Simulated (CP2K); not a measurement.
# Si2H4OF2 (SMILES O[SiH](F)[SiH2]F): PBE0/TZV2P-MOLOPT-PBE0-GTH (core potential)

Aim: the energy change on altering one bond length of Si2H4OF2 at PBE0/TZV2P-MOLOPT-PBE0-GTH (core potential), from 2 runs. 

The calculation is run with CP2K 2026.2.

**1. The system as given**

Si2H4OF2: 9 atoms, total charge 0, spin state singlet. As SMILES, `O[SiH](F)[SiH2]F`. The shape is that of a PBE0-D4/def2-TZVP optimisation. This is one conformer, not always the lowest.

Bond lengths: O1–Si2 1.634 Å, Si2–F3 1.601 Å, Si2–Si4 2.358 Å, Si4–F5 1.612 Å, O1–H6 0.959 Å, Si2–H7 1.480 Å, Si4–H8 1.485 Å, Si4–H9 1.487 Å. Some angles: O1–Si2–F3 110.8°, O1–Si2–Si4 109.5°, F3–Si2–Si4 107.8°, Si2–Si4–F5 106.0°, O1–Si2–H7 106.2°, F3–Si2–H7 107.1°, Si4–Si2–H7 115.4°, Si2–O1–H6 118.4°, Si2–Si4–H8 114.0°, Si2–Si4–H9 111.6°.

**2. The energy at PBE0/TZV2P-MOLOPT-PBE0-GTH (core potential)**

molecule.xyz

```xyz
9

O      0.844300     1.766700    -0.485000
Si     0.969400     0.137800    -0.453100
F      0.986700    -0.459700    -1.938500
Si    -0.894000    -0.772400     0.668300
F     -2.133900     0.202600     0.333800
H     -0.014200     2.154900    -0.665100
H      2.284600    -0.163900     0.153800
H     -1.253000    -2.143900     0.226600
H     -0.701500    -0.768300     2.142300
```

mol.inp

```
&FORCE_EVAL
  METHOD QUICKSTEP
  &DFT
    BASIS_SET_FILE_NAME BASIS_MOLOPT_UZH
    BASIS_SET_FILE_NAME BASIS_ADMM_UZH
    POTENTIAL_FILE_NAME POTENTIAL_UZH
    CHARGE 0
    MULTIPLICITY 1
    ! Quickstep
    &QS
      METHOD GPW
      EPS_DEFAULT 1.0E-10
    &END QS
    ! plane-wave cutoff in Ry
    &MGRID
      CUTOFF 400
      REL_CUTOFF 50
      NGRIDS 4
    &END MGRID
    &POISSON
      PERIODIC NONE
      POISSON_SOLVER MULTIPOLE
    &END POISSON
    &SCF
      SCF_GUESS ATOMIC
      EPS_SCF 1.0E-06
      MAX_SCF 50
      &OT ON
        MINIMIZER CG
        PRECONDITIONER FULL_ALL
      &END OT
      &OUTER_SCF
        EPS_SCF 1.0E-06
        MAX_SCF 10
      &END OUTER_SCF
    &END SCF
    ! exchange and correlation
    &XC
      &XC_FUNCTIONAL
        &PBE
          SCALE_X 0.75
          SCALE_C 1.0
        &END PBE
      &END XC_FUNCTIONAL
      &HF
        FRACTION 0.25
        &SCREENING
          EPS_SCHWARZ 1.0E-09
          SCREEN_ON_INITIAL_P F
        &END SCREENING
        &INTERACTION_POTENTIAL
          POTENTIAL_TYPE COULOMB
        &END INTERACTION_POTENTIAL
        &MEMORY
          MAX_MEMORY 1050
        &END MEMORY
      &END HF
    &END XC
    &AUXILIARY_DENSITY_MATRIX_METHOD
      ADMM_TYPE ADMMS
      EXCH_CORRECTION_FUNC PBEX
    &END AUXILIARY_DENSITY_MATRIX_METHOD
    ! extra output
    &PRINT
      &MOMENTS
        PERIODIC F
        REFERENCE COM
        MAX_MOMENT 1
      &END MOMENTS
      &MO_CUBES
        NLUMO 1
        NHOMO -1
        WRITE_CUBE F
      &END MO_CUBES
      &HIRSHFELD OFF
      &END HIRSHFELD
    &END PRINT
  &END DFT
  ! structure
  &SUBSYS
    &CELL
      ABC [angstrom] 11.4 11.3 11.1
      PERIODIC NONE
    &END CELL
    &TOPOLOGY
      COORD_FILE_NAME molecule.xyz
      COORD_FILE_FORMAT XYZ
      &CENTER_COORDINATES
      &END CENTER_COORDINATES
    &END TOPOLOGY
    &KIND O
      BASIS_SET ORB TZV2P-MOLOPT-PBE0-GTH-q6
      BASIS_SET AUX_FIT admm-tzp-q6
      POTENTIAL GTH-PBE0-q6
    &END KIND
    &KIND Si
      BASIS_SET ORB TZV2P-MOLOPT-PBE0-GTH-q4
      BASIS_SET AUX_FIT admm-tzp-q4
      POTENTIAL GTH-PBE0-q4
    &END KIND
    &KIND F
      BASIS_SET ORB TZV2P-MOLOPT-PBE0-GTH-q7
      BASIS_SET AUX_FIT admm-tzp-q7
      POTENTIAL GTH-PBE0-q7
    &END KIND
    &KIND H
      BASIS_SET ORB TZV2P-MOLOPT-PBE0-GTH-q1
      BASIS_SET AUX_FIT admm-tzp-q1
      POTENTIAL GTH-PBE0-q1
    &END KIND
  &END SUBSYS
&END FORCE_EVAL

&GLOBAL
  PROJECT_NAME mol
  RUN_TYPE ENERGY
  PRINT_LEVEL MEDIUM
&END GLOBAL
```

Command:

```sh
$ OMP_NUM_THREADS=1 cp2k.psmp -i mol.inp -o mol.out
```

What it wrote:

```text
CP2K| version string:                                       CP2K version 2026.2
[...]
 GLOBAL| Method name                                                        CP2K
[...]
 GLOBAL| Run type                                                         ENERGY
[...]
 DFT| Spin restricted Kohn-Sham (RKS) calculation                            RKS
 DFT| Multiplicity                                                             1
[...]
 DFT| Charge                                                                   0
[...]
 FUNCTIONAL| PBE:
 QS| Method:                                                                 GPW
[...]
 QS| Density cutoff [a.u.]:                                                200.0
[...]
 QS| Relative density cutoff [a.u.]:                                        25.0
[...]
                             - Atoms:                                          9
[...]
                             - Spherical basis functions:                    201
[...]
 Number of electrons:                                                         32
[...]
     1 OT CG       0.15E+00    4.8     0.09965188       -72.1201078876 -7.21E+01
[...]
    20 OT CG       0.16E+00    3.2     0.00000062       -74.7958028379 -4.01E-10
  *** SCF run converged in    20 steps ***
[...]
  Overlap energy of the core charge distribution:               0.00000010594765
  Self energy of the core charge distribution:               -198.22118355411180
  Core Hamiltonian energy:                                     54.74195917374610
  Hartree energy:                                              85.40261767208867
  Exchange-correlation energy:                                -12.84245246384288
  Hartree-Fock Exchange energy:                                -3.87674377170717
  Total energy:                                               -74.79580283787944
[...]
                     Mulliken Population Analysis
 #  Atom  Element  Kind  Atomic population                           Net charge
       1     O        1          6.360577                             -0.360577
       2     Si       2          3.325654                              0.674346
       3     F        3          7.386371                             -0.386371
       4     Si       2          3.486547                              0.513453
       5     F        3          7.405446                             -0.405446
       6     H        4          0.852522                              0.147478
       7     H        4          1.062787                             -0.062787
       8     H        4          1.058267                             -0.058267
       9     H        4          1.061829                             -0.061829
 # Total charge                             32.000000                  0.000000
[...]
  Dipole moment [Debye]
    X= -0.2184802E+00 Y= -0.3053935E+00 Z=  0.1088451E+01  Total=      1.1514013
[...]
 WARNING : did not converge in ot_eigensolver
 number of iterations          299  exceeded maximum
 current gradient / target gradient   5.5617379910351305E-004  /    1.0000000000000001E-005
[...]
 HOMO - LUMO gap [eV] :    7.101191
 ENERGY| Total FORCE_EVAL ( QS ) energy [hartree]            -74.795802837879435
[...]
```

Wall time 1.8 min (1 thread of Arm Neoverse V2, shared host); peak memory 1.2 GiB.

**3. The distorted shape, same level**

molecule.xyz

```xyz
9

O      0.647016     1.811956    -0.576037
Si     0.772116     0.183056    -0.544137
F      0.789416    -0.414444    -2.029537
Si    -1.091284    -0.727144     0.577263
F     -2.331184     0.247856     0.242763
H     -0.211484     2.200156    -0.756137
H      2.284600    -0.163900     0.153800
H     -1.450284    -2.098644     0.135563
H     -0.898784    -0.723044     2.051263
```

qs.inp

```
&GLOBAL
    PROJECT qs
    RUN_TYPE ENERGY
    PRINT_LEVEL MEDIUM
&END GLOBAL

&FORCE_EVAL
    METHOD QUICKSTEP
    &DFT
        BASIS_SET_FILE_NAME BASIS_MOLOPT_UZH
        BASIS_SET_FILE_NAME BASIS_ADMM_UZH
        POTENTIAL_FILE_NAME POTENTIAL_UZH
        ! Quickstep
        &QS
            METHOD GPW
            EPS_DEFAULT 1.0E-10
        &END QS
        &MGRID
            CUTOFF 400
            REL_CUTOFF 50
            NGRIDS 4
        &END MGRID
        &POISSON
            PERIODIC NONE
            POISSON_SOLVER MULTIPOLE
        &END POISSON
        &SCF
            SCF_GUESS ATOMIC
            EPS_SCF 1.0E-06
            MAX_SCF 150
            ADDED_MOS 3
            &DIAGONALIZATION
                ALGORITHM STANDARD
            &END DIAGONALIZATION
            &MIXING
                METHOD DIRECT_P_MIXING
                ALPHA 0.4
            &END MIXING
        &END SCF
        &XC
            &XC_FUNCTIONAL
                &PBE
                    SCALE_X 0.75
                    SCALE_C 1.0
                &END PBE
            &END XC_FUNCTIONAL
            ! exact exchange
            &HF
                FRACTION 0.25
                &SCREENING
                    EPS_SCHWARZ 1.0E-09
                &END SCREENING
                &MEMORY
                    MAX_MEMORY 1050
                &END MEMORY
            &END HF
        &END XC
        &AUXILIARY_DENSITY_MATRIX_METHOD
            ADMM_TYPE ADMMS
            EXCH_CORRECTION_FUNC PBEX
        &END AUXILIARY_DENSITY_MATRIX_METHOD
        ! extra output
        &PRINT
            &MOMENTS
                PERIODIC F
                REFERENCE COM
                MAX_MOMENT 1
            &END MOMENTS
            &MO ON
                ENERGIES T
                OCCUPATION_NUMBERS T
                NDIGITS 6
                &EACH
                    QS_SCF 0
                &END EACH
                ADD_LAST NUMERIC
            &END MO
            &HIRSHFELD OFF
            &END HIRSHFELD
        &END PRINT
    &END DFT
    ! atoms, cell and kinds
    &SUBSYS
        &CELL
            ABC 11.6 11.3 11.1
            PERIODIC NONE
        &END CELL
        &TOPOLOGY
            COORD_FILE_NAME molecule.xyz
            COORD_FILE_FORMAT XYZ
            &CENTER_COORDINATES
            &END CENTER_COORDINATES
        &END TOPOLOGY
        &KIND O
            BASIS_SET ORB TZV2P-MOLOPT-PBE0-GTH-q6
            BASIS_SET AUX_FIT admm-tzp-q6
            POTENTIAL GTH-PBE0-q6
        &END KIND
        &KIND Si
            BASIS_SET ORB TZV2P-MOLOPT-PBE0-GTH-q4
            BASIS_SET AUX_FIT admm-tzp-q4
            POTENTIAL GTH-PBE0-q4
        &END KIND
        &KIND F
            BASIS_SET ORB TZV2P-MOLOPT-PBE0-GTH-q7
            BASIS_SET AUX_FIT admm-tzp-q7
            POTENTIAL GTH-PBE0-q7
        &END KIND
        &KIND H
            BASIS_SET ORB TZV2P-MOLOPT-PBE0-GTH-q1
            BASIS_SET AUX_FIT admm-tzp-q1
            POTENTIAL GTH-PBE0-q1
        &END KIND
    &END SUBSYS
&END FORCE_EVAL
```

Command:

```sh
$ OMP_NUM_THREADS=1 cp2k.psmp -i qs.inp > qs.out 2>&1
```

What it wrote:

```text
CP2K| version string:                                       CP2K version 2026.2
[...]
 GLOBAL| Method name                                                        CP2K
[...]
 GLOBAL| Run type                                                         ENERGY
[...]
 DFT| Spin restricted Kohn-Sham (RKS) calculation                            RKS
 DFT| Multiplicity                                                             1
[...]
 DFT| Charge                                                                   0
[...]
 FUNCTIONAL| PBE:
 QS| Method:                                                                 GPW
[...]
 QS| Density cutoff [a.u.]:                                                200.0
[...]
 QS| Relative density cutoff [a.u.]:                                        25.0
[...]
                             - Atoms:                                          9
[...]
                             - Spherical basis functions:                    201
[...]
 Number of electrons:                                                         32
[...]
     1 P_Mix/Diag. 0.40E+00    4.9     1.67595521       -72.1010626455 -7.21E+01
[...]
    15 DIIS/Diag.  0.95E-06    3.2     0.00000042       -74.7830890342 -3.92E-12
  *** SCF run converged in    15 steps ***
[...]
  Overlap energy of the core charge distribution:               0.00000009057632
  Self energy of the core charge distribution:               -198.22118355411180
  Core Hamiltonian energy:                                     54.61862253611632
  Hartree energy:                                              85.49136975183052
  Exchange-correlation energy:                                -12.80838815377823
  Hartree-Fock Exchange energy:                                -3.86350970479308
  Total energy:                                               -74.78308903415997
[...]
                     Mulliken Population Analysis
 #  Atom  Element  Kind  Atomic population                           Net charge
       1     O        1          6.355826                             -0.355826
       2     Si       2          3.351007                              0.648993
       3     F        3          7.379921                             -0.379921
       4     Si       2          3.484578                              0.515422
       5     F        3          7.403432                             -0.403432
       6     H        4          0.851497                              0.148503
       7     H        4          1.057167                             -0.057167
       8     H        4          1.056834                             -0.056834
       9     H        4          1.059739                             -0.059739
 # Total charge                             32.000000                 -0.000000
[...]
  Dipole moment [Debye]
    X= -0.5600190E+00 Y= -0.2642021E+00 Z=  0.9989292E+00  Total=      1.1752802
 ENERGY| Total FORCE_EVAL ( QS ) energy [hartree]            -74.783089034159971
[...]
```

Run time: 53 s. Hardware: 1 thread of Arm Neoverse V2, shared host; peak memory 1.3 GiB.

**4. Summary of results**

Level: PBE0/TZV2P-MOLOPT-PBE0-GTH (core potential).

| quantity | value |
| --- | --- |
| first shape: total energy | -74.79580 Eh |
| first shape: dipole moment | 1.15 D |
| first shape: HOMO energy | -8.28 eV |
| first shape: LUMO energy | -1.18 eV |
| first shape: HOMO–LUMO gap | 7.10 eV |
| distorted shape: total energy | -74.78309 Eh |
| distorted shape: dipole moment | 1.18 D |
| distorted shape: HOMO energy | -8.25 eV |
| distorted shape: LUMO energy | -1.24 eV |
| distorted shape: HOMO–LUMO gap | 7.01 eV |
| energy change with the Si2–H7 bond stretched from 1.480 to 1.702 Å | 0.346 eV |

**Reading.** With the Si2–H7 bond stretched from 1.480 to 1.702 Å the energy rises by 0.35 eV (33.4 kJ/mol).
